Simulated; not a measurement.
# C2H4BBrO: geometry optimisation

Program: an electronic-structure code. Level of theory: RKS PBE0-D4/def2-SVP. These are calculated values, not measurements.

### 1 Where the work starts

SMILES `BrB1CCO1`, 9 atoms, charge 0, spin multiplicity 1.

Atoms are counted from 1 here; the program's logs count them from 0.

Bond lengths: Br1–B2 1.914 Å, B2–C3 1.585 Å, B2–O5 1.371 Å, C3–C4 1.544 Å, C3–H6 1.107 Å, C3–H7 1.107 Å, C4–O5 1.477 Å, C4–H8 1.109 Å, C4–H9 1.109 Å. Angles: Br1–B2–C3 137.8°, Br1–B2–O5 125.1°, C3–B2–O5 97.0°, B2–C3–C4 79.4°, B2–C3–H6 117.1°, B2–C3–H7 117.0°, C4–C3–H6 115.7°, C4–C3–H7 115.7°, H6–C3–H7 109.4°, C3–C4–O5 94.5°, C3–C4–H8 116.1°, C3–C4–H9 116.1°, O5–C4–H8 109.6°, O5–C4–H9 109.6°, H8–C4–H9 109.8°, B2–O5–C4 89.1°.

As a file:

```xyz
9
charge 0, multiplicity 1
Br   -1.7534    2.2774    0.8602
B    -0.7280    0.8046    0.1938
C     0.5865    0.0123    0.5912
C     0.1733   -0.7459   -0.6891
O    -1.0267    0.0805   -0.9310
H     1.5439    0.5642    0.5351
H     0.5547   -0.5760    1.5279
H     0.8646   -0.6583   -1.5519
H    -0.1263   -1.8050   -0.5533
```

### 2 Relaxation

File input.yaml:

```yaml
crystal:
  periodic: [false, false, false]
  atoms:
    - { symbol: Br, position_ang: [-1.753419, 2.277438, 0.860205] }
    - { symbol: B, position_ang: [-0.728046, 0.804563, 0.193811] }
    - { symbol: C, position_ang: [0.58646, 0.012302, 0.591212] }
    - { symbol: C, position_ang: [0.173331, -0.745881, -0.689147] }
    - { symbol: O, position_ang: [-1.026663, 0.080517, -0.930957] }
    - { symbol: H, position_ang: [1.543881, 0.564231, 0.535071] }
    - { symbol: H, position_ang: [0.554671, -0.575986, 1.527906] }
    - { symbol: H, position_ang: [0.864624, -0.65833, -1.551941] }
    - { symbol: H, position_ang: [-0.126339, -1.804954, -0.55326] }
basis:
  gaussian: { orbitals: def2-SVP }
hamiltonian:
  xc: pbe0
  dispersion: d4
output:
  forces: true
relax:
  f_tol: 0.003
  max_steps: 120
```

Command:

```sh
> dft run input.yaml --threads 1 --pin off --max-ram 2560MiB --backend cpu --events-out ev --progress --plain --runs-dir out
```

Q: Estimate wall time and peak memory on 1 thread of Arm Neoverse V2, shared host.

About 31 s, with a peak of 0.25 GiB.
